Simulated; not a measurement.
**One shape, several levels: [SiF3]− (SMILES F[Si-](F)F)**

Wanted: a comparison of 6 runs (B2PLYP/STO-3G, r2SCAN/STO-3G, wB97M-V/STO-3G, RPA@PBE/STO-3G, UMP2/STO-3G, CCSD/STO-3G) of [SiF3]−. 

Program for the calculation: unnamed code.

5 further runs of the same task are left out: 4 that didn't finish, 1 set aside as unsound or not needed.

### 1 The system as given

[SiF3]− has 4 atoms, charge -1, and is taken as a singlet. As SMILES, `F[Si-](F)F`. The F4–Si1 distance was set to 2.121 Å, away from the relaxed value.

Bond lengths: Si1–F2 1.693 Å, Si1–F3 1.696 Å. Angles: F2–Si1–F3 93.7°. A long bond or contact: Si1–F4 2.121 Å.

### 2 The energy at B2PLYP/STO-3G (run 1)

Contents of molecule.yaml:

```yaml
crystal:
  periodic: [false, false, false]
  atoms:
    - {symbol: Si, position_ang: [0.178558, 0.313499, 0.912654]}
    - {symbol: F, position_ang: [1.611338, 0.276769, 0.010654]}
    - {symbol: F, position_ang: [-0.504282, 1.557979, -0.015206]}
    - {symbol: F, position_ang: [-0.736530, -1.225060, -0.225300]}
basis:
  gaussian:
    orbitals: STO-3G
total_charge: -1
hamiltonian:
  xc: {name: B2PLYP}
correlation:
  frozen_orbitals: {F: 1, Si: 5}
accuracy: high
```

Started as:

```sh
$ dft run molecule.yaml --threads 1 --pin off --max-ram 2610MiB --events-out events.jsonl --progress --plain --runs-dir runs
```

Log:

```text
Warning: RAYON_NUM_THREADS=1 ignored (pool sized by the plan → 1); use --threads N
Functional definition: B2PLYP
  name "B2PLYP"
  parameter a = 0.53
  parameter c = 0.27
  exchange = (1 - a)*b88_x + a*exact_x
  correlation = (1 - c)*lyp_c + c*(mp2_os + mp2_ss)
448 factors; integrals over basis functions are off by at most 3.8e-8 eV
mean field evaluation 1: about -15798.0351 eV, gradient 1.9e1 eV
mean field evaluation 2: about -15798.0691 eV, gradient 1.9e1 eV
mean field evaluation 4: about -15800.2445 eV, gradient 1.7e0 eV
mean field evaluation 8: about -15800.2560 eV, gradient 8.5e-3 eV
mean field evaluation 16: about -15800.2560 eV, gradient 2.5e-7 eV
mean field -15800.25596885 eV, -580.6486970570 hartree, gradient 3.8e-8 eV, S^2 0.000000; 0 other end points of the search recorded, 0 dependent functions left out
8 core orbitals not correlated: weight in the atoms' cores, before any rotation towards them, 1.000 or more for the frozen orbitals, at most 0.000 for the correlated occupied ones
reference -15800.25598217 eV, -580.6486975464 hartree; 13, 13 occupied and 3, 3 virtual orbitals, 448 factors
second order -3.16271579 eV of doubles, -0.00000000 eV of singles
Total energy: -15801.10991543 eV, -580.6800790151 hartree
```

It took 0.66 s on 1 thread of AMD EPYC 9R45 (Zen 5), shared host; peak memory 0.12 GiB.

### 3 The energy at r2SCAN/STO-3G (run 2)

molecule.yaml, as its differences from that of step 2:

```diff
@@ -8,9 +8,5 @@
 basis:
-  gaussian:
-    orbitals: STO-3G
+  gaussian: {orbitals: STO-3G}
 total_charge: -1
-hamiltonian:
-  xc: {name: B2PLYP}
-correlation:
-  frozen_orbitals: {F: 1, Si: 5}
+hamiltonian: {xc: r2scan}
 accuracy: high
```

Started as:

```sh
$ dft run molecule.yaml --threads 1 --pin off --max-ram 2610MiB --events-out events.jsonl --progress --plain --runs-dir runs
```

Log:

```text
Warning: RAYON_NUM_THREADS=1 ignored (pool sized by the plan → 1); use --threads N
Functional definition: r2SCAN
  name "r2SCAN"
  parameter k0 = 0.174
  parameter k1 = 0.065
  parameter a1 = 4.9479
  exchange = r2scan_x(k0 = k0, k1 = k1, a1 = a1)
  correlation = r2scan_c
448 factors; integrals over basis functions are off by at most 3.8e-8 eV
mean field evaluation 1: about -15810.8388 eV, gradient 1.3e1 eV
mean field evaluation 2: about -15802.2467 eV, gradient 5.2e1 eV
mean field evaluation 4: about -15811.7729 eV, gradient 3.2e-1 eV
mean field evaluation 8: about -15811.7076 eV, gradient 2.5e-2 eV
mean field evaluation 16: about -15811.7076 eV, gradient 1.0e-7 eV
mean field -15811.70761788 eV, -581.0695373967 hartree, gradient 1.0e-7 eV, S^2 0.000000; 0 other end points of the search recorded, 0 dependent functions left out
reference -15811.70761811 eV, -581.0695374052 hartree; 21, 21 occupied and 3, 3 virtual orbitals, 448 factors
Total energy: -15811.70761811 eV, -581.0695374052 hartree
```

Run time: 0.98 s. Hardware: 1 thread of AMD EPYC 9R45 (Zen 5), shared host; peak memory 0.17 GiB.

Runs 3 to 4 aren't shown in full; the table further down has their settings and results.

### 4 The energy at UMP2/STO-3G (run 5)

Contents of in.yaml:

```yaml
basis:
  gaussian:
    orbitals: STO-3G
crystal:
  periodic: [false, false, false]
  atoms:
    - symbol: Si
      position_ang: [0.178558, 0.313499, 0.912654]
    - symbol: F
      position_ang: [1.611338, 0.276769, 0.010654]
    - symbol: F
      position_ang: [-0.504282, 1.557979, -0.015206]
    - symbol: F
      position_ang: [-0.736530, -1.225060, -0.225300]
total_charge: -1
magnetization:
  spin_polarized: true
correlation:
  method: mp2
  frozen_orbitals: {F: 1, Si: 5}
accuracy: high
```

Started as:

```sh
$ dft run in.yaml --threads 1 --pin off --max-ram 2610MiB --events-out events.jsonl --progress --plain --runs-dir runs
```

Log:

```text
Warning: RAYON_NUM_THREADS=1 ignored (pool sized by the plan → 1); use --threads N
Functional definition: HF
  name "HF"
  exchange = exact_x
  correlation = 0
448 factors; integrals over basis functions are off by at most 3.8e-8 eV
mean field evaluation 1: about -15766.8761 eV, gradient 1.5e1 eV
mean field evaluation 2: about -15766.9634 eV, gradient 1.5e1 eV
mean field evaluation 4: about -15769.8898 eV, gradient 9.4e-1 eV
mean field evaluation 8: about -15769.9070 eV, gradient 1.1e-8 eV
mean field evaluation 16: about -15768.2296 eV, gradient 9.0e0 eV
mean field -15769.90704616 eV, -579.5333947193 hartree, gradient 1.1e-8 eV, S^2 0.000000; 2 other end points of the search recorded, 0 dependent functions left out
8 core orbitals not correlated: weight in the atoms' cores, before any rotation towards them, 1.000 or more for the frozen orbitals, at most 0.000 for the correlated occupied ones
reference -15769.90704616 eV, -579.5333947193 hartree; 13, 13 occupied and 3, 3 virtual orbitals, 448 factors
second order -1.98358406 eV of doubles, -0.00000000 eV of singles
Total energy: -15771.89063021 eV, -579.6062900889 hartree
```

Wall time 0.16 s (1 thread of AMD EPYC 9R45 (Zen 5), shared host).

### 5 A single-point energy at CCSD/STO-3G (run 6)

Contents of run.yaml:

```yaml
crystal:
  periodic: [false, false, false]
  atoms:
    - symbol: Si
      position_ang: [0.178558, 0.313499, 0.912654]
    - symbol: F
      position_ang: [1.611338, 0.276769, 0.010654]
    - symbol: F
      position_ang: [-0.504282, 1.557979, -0.015206]
    - symbol: F
      position_ang: [-0.736530, -1.225060, -0.225300]
basis:
  gaussian: {orbitals: STO-3G}
total_charge: -1
correlation: {method: ccsd, frozen_orbitals: {F: 1, Si: 5}}
accuracy: high
scf: {omitted_lower_state_checks: [cluster_reference, increment]}
```

Started as:

```sh
$ dft run run.yaml --threads 1 --pin off --max-ram 2610MiB --events-out events.jsonl --progress --plain --runs-dir runs
```

Log (excerpt; [...] marks lines left out):

```text
Warning: RAYON_NUM_THREADS=1 ignored (pool sized by the plan → 1); use --threads N
[... 2 set-up lines as earlier in the session ...]
[...]
448 factors; integrals over basis functions are off by at most 3.8e-8 eV
[...]
mean field -15769.90704616 eV, -579.5333947193 hartree, gradient 2.3e-8 eV, S^2 0.000000; 0 other end points of the search recorded, 0 dependent functions left out
8 core orbitals not correlated: weight in the atoms' cores, before any rotation towards them, 1.000 or more for the frozen orbitals, at most 0.000 for the correlated occupied ones
reference -15769.90704616 eV, -579.5333947193 hartree; 13, 13 occupied and 3, 3 virtual orbitals, 448 factors
second order -1.98358406 eV of doubles, -0.00000000 eV of singles
cycle   1  -2.22069058 eV  change   -2.4e-1 eV  update   9.0e-2
[...]
cycle  22  -2.53024421 eV  change    3.1e-9 eV  update   3.2e-9
Total energy: -15772.43729037 eV, -579.6263794790 hartree
Checks for a lower state left out: cluster_reference, increment
```

Wall time 0.14 s (1 thread of AMD EPYC 9R45 (Zen 5), shared host).

### 6 Overview of the runs

| run | level | frozen core orbitals | energy (Eh) | wall time |
| --- | --- | --- | --- | --- |
| 1 | B2PLYP/STO-3G | 8 | -580.680079 | 0.66 s |
| 2 | r2SCAN/STO-3G | – | -581.069537 | 0.98 s |
| 3 | wB97M-V/STO-3G | – | -581.192786 | 6.6 s |
| 4 | RPA@PBE/STO-3G | 8 | -579.690018 | 0.64 s |
| 5 | UMP2/STO-3G | 8 | -579.606290 | 0.16 s |
| 6 | CCSD/STO-3G | 8 | -579.626379 | 0.14 s |

### 7 Results

| quantity | value |
| --- | --- |
| run 6: total energy | -579.62638 Eh |
| run 6: correlation energy (8 core orbitals frozen) | -93.0 mEh |
| run 6: T1 diagnostic | 0.015 |

Totals of different functionals can't be ranked against each other. In runs 1, 2, 3, 4, 5, 6 the basis is minimal, so the values are rough. All runs together took 9.2 s, the longest 6.6 s.
